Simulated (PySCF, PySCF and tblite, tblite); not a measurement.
# C6H12O2Si: conformers and averaged spectra, part 3 of 4

PySCF and tblite. Atoms count from 0.

### 4 GFN2-xTB relaxation, conformer 5

The job: settings as JSON, then the geometry in Å.

```
{"job": {"xc": "GFN2-xTB", "basis": "xTB", "kind": "relax"}, "charge": 0, "multiplicity": 1}
C     -0.847700     1.717800    -0.537500
C     -1.068100     0.304300    -0.063100
C     -2.430000     0.121200     0.556700
C     -0.158600    -0.702000    -0.156500
C     -0.387600    -2.103200     0.416100
Si     1.549400    -0.575400    -0.955900
O      2.740300    -0.277500     0.161000
C      3.032300     0.954800     0.639000
O      2.521200     2.009600     0.320000
H     -1.601600     1.964800    -1.300900
H     -0.986700     2.416500     0.296900
H      0.122200     1.911200    -0.965600
H     -3.198200     0.625900    -0.055500
H     -2.463600     0.568400     1.550700
H     -2.759800    -0.909200     0.627500
H     -0.696300    -2.784800    -0.377500
H     -1.149100    -2.121100     1.194100
H      0.515700    -2.510300     0.881800
H      1.578700     0.423800    -2.046000
H      1.849100    -1.888300    -1.571000
H      3.829000     0.870200     1.385300
```

Output:

```text
step      E/eV     max force
  0    -784.97732    2.112
  1    -785.05787    2.187
  2    -785.09485    0.824
  3    -785.11533    0.413
  4    -785.13985    0.508
  5    -785.15456    0.405
  6    -785.16445    0.282
  7    -785.17356    0.304
  8    -785.18069    0.218
  9    -785.18504    0.149
 10    -785.18744    0.108
 11    -785.18933    0.127
 12    -785.19071    0.091
 13    -785.19163    0.059
 14    -785.19243    0.068
 15    -785.19332    0.094
 16    -785.19414    0.076
 17    -785.19467    0.056
 18    -785.19497    0.041
 19    -785.19527    0.051
 20    -785.19570    0.064
 21    -785.19624    0.060
 22    -785.19682    0.053
 23    -785.19737    0.055
 24    -785.19793    0.058
 25    -785.19852    0.064
 26    -785.19917    0.065
 27    -785.19984    0.071
 28    -785.20057    0.088
 29    -785.20149    0.095
 30    -785.20270    0.089
 31    -785.20421    0.083
 32    -785.20585    0.087
 33    -785.20725    0.081
 34    -785.20822    0.071
 35    -785.20906    0.073
 36    -785.21019    0.081
 37    -785.21175    0.116
 38    -785.21338    0.123
 39    -785.21358    0.162
 40    -785.21588    0.091
 41    -785.21700    0.068
 42    -785.21904    0.090
 43    -785.22048    0.087
 44    -785.22175    0.082
 45    -785.22260    0.067
 46    -785.22336    0.073
 47    -785.22427    0.101
 48    -785.22522    0.079
 49    -785.22632    0.059
 50    -785.22688    0.054
 51    -785.22773    0.059
 52    -785.22849    0.056
 53    -785.22908    0.046
 54    -785.22942    0.040
 55    -785.22942    0.040
 56    -785.22957    0.036
 57    -785.23002    0.067
 58    -785.23015    0.071
 59    -785.23032    0.052
 60    -785.23064    0.050
 61    -785.23079    0.050
 62    -785.23101    0.037
 63    -785.23114    0.034
 64    -785.23132    0.029
 65    -785.23151    0.030
 66    -785.23168    0.030
 67    -785.23181    0.026
 68    -785.23194    0.031
 69    -785.23208    0.030
 70    -785.23222    0.029
 71    -785.23236    0.031
 72    -785.23250    0.036
 73    -785.23265    0.036
 74    -785.23281    0.029
 75    -785.23297    0.031
 76    -785.23313    0.033
 77    -785.23330    0.041
 78    -785.23349    0.036
 79    -785.23367    0.032
 80    -785.23386    0.026
 81    -785.23406    0.038
 82    -785.23429    0.048
 83    -785.23458    0.042
 84    -785.23491    0.047
 85    -785.23524    0.053
 86    -785.23554    0.042
 87    -785.23582    0.040
 88    -785.23609    0.034
 89    -785.23632    0.038
 90    -785.23648    0.035
 91    -785.23661    0.025
 92    -785.23673    0.026
 93    -785.23687    0.031
 94    -785.23704    0.036
 95    -785.23720    0.031
 96    -785.23733    0.024
 97    -785.23745    0.026
 98    -785.23757    0.039
 99    -785.23769    0.038
100    -785.23781    0.032
101    -785.23793    0.037
102    -785.23808    0.032
103    -785.23829    0.037
104    -785.23838    0.027
105    -785.23848    0.019
106    -785.23856    0.028
107    -785.23867    0.038
108    -785.23881    0.039
109    -785.23895    0.027
110    -785.23905    0.020
111    -785.23913    0.024
112    -785.23921    0.024
113    -785.23929    0.019
114    -785.23936    0.015
115    -785.23943    0.019
116    -785.23953    0.025
117    -785.23968    0.031
118    -785.23990    0.041
119    -785.24014    0.044
120    -785.24040    0.038
121    -785.24063    0.042
122    -785.24087    0.053
123    -785.24115    0.060
124    -785.24151    0.041
125    -785.24188    0.048
126    -785.24190    0.076
127    -785.24229    0.042
128    -785.24250    0.036
129    -785.24290    0.044
130    -785.24303    0.027
131    -785.24322    0.031
132    -785.24341    0.039
133    -785.24360    0.051
134    -785.24385    0.045
135    -785.24409    0.057
136    -785.24426    0.048
137    -785.24436    0.058
138    -785.24456    0.028
139    -785.24469    0.026
140    -785.24483    0.035
141    -785.24500    0.034
142    -785.24521    0.035
143    -785.24548    0.039
144    -785.24579    0.040
145    -785.24616    0.061
146    -785.24643    0.078
147    -785.24700    0.070
148    -785.24743    0.058
149    -785.24807    0.065
150    -785.24827    0.054
151    -785.24888    0.053
152    -785.24926    0.035
153    -785.24952    0.060
154    -785.24969    0.041
155    -785.24989    0.041
156    -785.25019    0.056
157    -785.25051    0.079
158    -785.25077    0.069
159    -785.25117    0.060
160    -785.25149    0.028
161    -785.25170    0.036
162    -785.25181    0.094
163    -785.25195    0.040
164    -785.25209    0.023
165    -785.25223    0.033
166    -785.25238    0.039
167    -785.25258    0.033
168    -785.25281    0.033
169    -785.25304    0.039
170    -785.25329    0.049
171    -785.25358    0.049
172    -785.25388    0.039
173    -785.25400    0.101
174    -785.25439    0.037
175    -785.25465    0.046
176    -785.25497    0.061
177    -785.25531    0.054
178    -785.25566    0.035
179    -785.25591    0.034
180    -785.25611    0.048
181    -785.25633    0.036
182    -785.25661    0.079
183    -785.25691    0.049
184    -785.25722    0.036
185    -785.25748    0.033
186    -785.25767    0.032
187    -785.25788    0.036
188    -785.25813    0.031
189    -785.25835    0.027
190    -785.25856    0.027
191    -785.25878    0.029
192    -785.25892    0.019
193    -785.25900    0.019
194    -785.25905    0.029
195    -785.25909    0.014
196    -785.25913    0.010
197    -785.25916    0.012
198    -785.25919    0.013
199    -785.25924    0.013
200    -785.25929    0.018
201    -785.25935    0.024
202    -785.25940    0.027
203    -785.25943    0.023
204    -785.25945    0.015
205    -785.25948    0.013
206    -785.25950    0.012
207    -785.25953    0.009
208    -785.25955    0.011
209    -785.25958    0.010
210    -785.25959    0.009
211    -785.25961    0.010
212    -785.25964    0.012
213    -785.25966    0.013
214    -785.25968    0.011
215    -785.25971    0.011
216    -785.25973    0.011
217    -785.25975    0.010
218    -785.25976    0.009
219    -785.25978    0.007
220    -785.25979    0.008
221    -785.25980    0.007
222    -785.25981    0.007
223    -785.25982    0.006
224    -785.25983    0.012
225    -785.25984    0.010
226    -785.25985    0.015
227    -785.25986    0.013
228    -785.25988    0.010
229    -785.25990    0.009
230    -785.25993    0.009
231    -785.25996    0.011
232    -785.25998    0.011
233    -785.26000    0.010
234    -785.26001    0.012
235    -785.26004    0.013
236    -785.26006    0.010
237    -785.26008    0.009
238    -785.26009    0.008
239    -785.26010    0.008
240    -785.26011    0.007
241    -785.26012    0.004
242    -785.26012    0.004
```

Relaxing gained 0.283 eV and moved the atoms by 0.70 Å on average (rms).

### 5 Shieldings, conformer 1: B3LYP/6-31G*

The job: settings as JSON, then the geometry in Å.

```
{"job": {"xc": "B3LYP", "basis": "6-31G*", "kind": "nmr", "pop": true}, "charge": 0, "multiplicity": 1}
C     -1.919060     1.477544     0.350991
C     -1.347002     0.113180     0.133878
C     -2.355472    -0.999644     0.166499
C     -0.044314    -0.120797    -0.079529
C      0.432572    -1.534715    -0.300687
Si     1.235538     1.260382    -0.073853
O      2.736735     0.633928    -0.493088
C      3.488593    -0.074752     0.302619
O      3.235797    -0.375970     1.430840
H     -2.704966     1.668973    -0.379770
H     -2.370008     1.536894     1.341603
H     -1.164366     2.251664     0.263328
H     -2.438727    -1.470585    -0.813401
H     -3.335929    -0.628127     0.452199
H     -2.054423    -1.771424     0.873415
H      1.465207    -1.558595    -0.637917
H     -0.180284    -2.039833    -1.046600
H      0.371649    -2.105080     0.626734
H      1.373948     1.927829     1.218563
H      1.139062     2.198961    -1.190419
H      4.426529    -0.372890    -0.205146
```

Output:

```text
coarse grid: 17752 points
cycle   1  E = -675.6790469440  dE =  1.215e+00  |g| = 1.053e+00  |ddm| = 4.218e+00
cycle   2  E = -675.2418727856  dE =  4.372e-01  |g| = 1.817e+00  |ddm| = 2.352e+00
cycle   3  E = -675.8828508203  dE = -6.410e-01  |g| = 3.565e-01  |ddm| = 1.673e+00
cycle   4  E = -675.9071806543  dE = -2.433e-02  |g| = 9.773e-02  |ddm| = 3.383e-01
cycle   5  E = -675.9086845106  dE = -1.504e-03  |g| = 3.282e-02  |ddm| = 8.296e-02
cycle   6  E = -675.9089271540  dE = -2.426e-04  |g| = 6.404e-03  |ddm| = 3.436e-02
cycle   7  E = -675.9089360413  dE = -8.887e-06  |g| = 2.697e-03  |ddm| = 8.927e-03
final grid: 166056 points
cycle   8  E = -675.8223884212  dE = -3.662e-05  |g| = 9.023e-03  |ddm| = 3.461e-02
cycle   9  E = -675.8223568598  dE =  3.156e-05  |g| = 1.453e-02  |ddm| = 2.217e-02
cycle  10  E = -675.8224083871  dE = -5.153e-05  |g| = 2.576e-03  |ddm| = 1.432e-02
cycle  11  E = -675.8224099554  dE = -1.568e-06  |g| = 3.155e-04  |ddm| = 2.483e-03
cycle  12  E = -675.8224099696  dE = -1.424e-08  |g| = 2.065e-04  |ddm| = 4.917e-04
cycle  13  E = -675.8224099784  dE = -8.740e-09  |g| = 5.827e-05  |ddm| = 2.034e-04
cycle  14  E = -675.8224099791  dE = -7.301e-10  |g| = 1.426e-05  |ddm| = 6.383e-05
converged SCF energy = -675.8224099791

GIAO shielding tensors (ppm)
atom      isotropic    diamagn.    paramagn.     s11        s22        s33       span
  0 C      164.412     253.709     -89.298    147.948    158.632    186.656     38.707
  1 C       47.629     246.349    -198.720    -64.191     45.682    161.396    225.587
  2 C      169.977     252.682     -82.704    161.882    162.111    185.940     24.058
  3 C       74.774     254.905    -180.131    -12.662     80.207    156.775    169.437
  4 C      174.835     252.929     -78.094    164.655    176.323    183.528     18.873
  5 Si     422.858     885.585    -462.727    369.893    425.024    473.657    103.763
  6 O      155.481     397.845    -242.363     19.850    206.998    239.596    219.746
  7 C       45.399     246.119    -200.720    -44.386     82.854     97.731    142.117
  8 O      -71.940     401.818    -473.757   -317.841   -187.161    289.183    607.024
  9 H       30.485      31.072      -0.587     27.007     29.404     35.044      8.038
 10 H       30.446      31.305      -0.858     27.293     28.975     35.070      7.777
 11 H       31.117      33.686      -2.568     26.205     32.349     34.798      8.593
 12 H       30.630      31.597      -0.967     26.877     29.596     35.419      8.542
 13 H       31.031      30.823       0.208     26.713     31.322     35.058      8.345
 14 H       30.673      32.043      -1.371     26.601     30.382     35.035      8.434
 15 H       31.045      34.805      -3.761     25.830     31.805     35.499      9.668
 16 H       31.065      33.228      -2.164     26.586     30.720     35.888      9.301
 17 H       30.921      33.162      -2.241     27.494     29.158     36.111      8.618
 18 H       26.669      32.495      -5.826     22.814     26.342     30.852      8.038
 19 H       27.287      32.225      -4.939     22.854     27.080     31.926      9.073
 20 H       24.261      24.159       0.101     20.186     23.531     29.065      8.879
```

Run time: 24 s. Hardware: 1 thread of Arm Neoverse V2, shared host.

In short: HOMO -6.50 eV, LUMO -0.05 eV; dipole 2.47 D.

### 6 Shieldings, conformer 2: B3LYP/6-31G*

The job: settings as JSON, then the geometry in Å.

```
{"job": {"xc": "B3LYP", "basis": "6-31G*", "kind": "nmr", "pop": false}, "charge": 0, "multiplicity": 1}
C     -1.564923    -0.938517    -1.511523
C     -1.372541    -0.206626    -0.222431
C     -2.645890     0.120487     0.504487
C     -0.175111     0.140606     0.266950
C     -0.096609     0.877228     1.580198
Si     1.412228    -0.269581    -0.652109
O      2.589015     0.363586     0.370276
C      3.855305     0.271103     0.077550
O      4.310917    -0.242532    -0.900024
H     -0.621465    -1.157520    -1.997935
H     -2.092418    -1.874863    -1.329544
H     -2.178495    -0.342735    -2.187318
H     -2.649738    -0.332812     1.495580
H     -3.512111    -0.239020    -0.044224
H     -2.744053     1.197204     0.641743
H     -0.642243     1.819370     1.524336
H      0.933035     1.091552     1.845655
H     -0.543040     0.284438     2.378849
H      1.560340     0.419263    -1.934017
H      1.689390    -1.700955    -0.770038
H      4.479486     0.737269     0.863070
```

Output:

```text
coarse grid: 17752 points
cycle   1  E = -675.6822277031  dE =  1.227e+00  |g| = 1.049e+00  |ddm| = 4.215e+00
cycle   2  E = -675.2592751238  dE =  4.230e-01  |g| = 1.796e+00  |ddm| = 2.300e+00
cycle   3  E = -675.8857185101  dE = -6.264e-01  |g| = 3.453e-01  |ddm| = 1.615e+00
cycle   4  E = -675.9084559586  dE = -2.274e-02  |g| = 9.794e-02  |ddm| = 3.289e-01
cycle   5  E = -675.9099688662  dE = -1.513e-03  |g| = 3.483e-02  |ddm| = 8.606e-02
cycle   6  E = -675.9102427419  dE = -2.739e-04  |g| = 7.648e-03  |ddm| = 3.672e-02
cycle   7  E = -675.9102541984  dE = -1.146e-05  |g| = 3.986e-03  |ddm| = 1.034e-02
cycle   8  E = -675.9102580441  dE = -3.846e-06  |g| = 6.729e-04  |ddm| = 3.683e-03
final grid: 166056 points
cycle   9  E = -675.8236709508  dE = -2.609e-05  |g| = 7.414e-03  |ddm| = 2.574e-02
cycle  10  E = -675.8236607332  dE =  1.022e-05  |g| = 1.009e-02  |ddm| = 1.682e-02
cycle  11  E = -675.8236843721  dE = -2.364e-05  |g| = 2.464e-03  |ddm| = 1.002e-02
cycle  12  E = -675.8236855531  dE = -1.181e-06  |g| = 2.543e-04  |ddm| = 1.912e-03
cycle  13  E = -675.8236855654  dE = -1.229e-08  |g| = 1.100e-04  |ddm| = 3.656e-04
cycle  14  E = -675.8236855677  dE = -2.344e-09  |g| = 3.767e-05  |ddm| = 1.136e-04
cycle  15  E = -675.8236855680  dE = -2.765e-10  |g| = 1.205e-05  |ddm| = 3.827e-05
converged SCF energy = -675.8236855680

GIAO shielding tensors (ppm)
atom      isotropic    diamagn.    paramagn.     s11        s22        s33       span
  0 C      164.346     254.028     -89.683    147.656    158.538    186.844     39.189
  1 C       46.592     245.829    -199.237    -66.619     45.367    161.027    227.646
  2 C      169.949     252.148     -82.199    161.862    162.234    185.750     23.888
  3 C       75.039     254.580    -179.541    -13.461     80.282    158.296    171.758
  4 C      175.126     251.791     -76.665    164.513    175.500    185.364     20.851
  5 Si     424.448     886.202    -461.754    379.305    426.626    467.412     88.108
  6 O      158.278     401.449    -243.172     21.915    223.786    229.132    207.217
  7 C       45.612     243.951    -198.339    -42.501     83.314     96.023    138.524
  8 O      -74.381     400.681    -475.061   -312.437   -188.322    277.617    590.054
  9 H       31.063      34.312      -3.249     25.905     32.312     34.973      9.068
 10 H       30.452      31.372      -0.920     27.033     29.296     35.027      7.993
 11 H       30.446      31.366      -0.920     27.052     29.258     35.028      7.976
 12 H       30.670      31.322      -0.652     26.787     29.983     35.242      8.455
 13 H       31.006      30.512       0.494     26.598     31.408     35.011      8.413
 14 H       30.672      31.319      -0.647     26.788     29.983     35.246      8.458
 15 H       31.046      32.240      -1.194     27.026     30.031     36.081      9.055
 16 H       30.276      32.395      -2.119     24.369     31.192     35.267     10.898
 17 H       31.045      32.238      -1.192     27.031     30.013     36.092      9.062
 18 H       26.786      33.392      -6.607     22.697     26.717     30.943      8.246
 19 H       26.776      33.420      -6.644     22.680     26.742     30.908      8.228
 20 H       24.375      23.728       0.647     19.752     24.382     28.990      9.238
```

It took 22 s on 1 thread of Arm Neoverse V2, shared host.

This run: HOMO -6.52 eV, LUMO -0.15 eV; dipole 3.28 D.

(Part 3 of 4 ends here.)
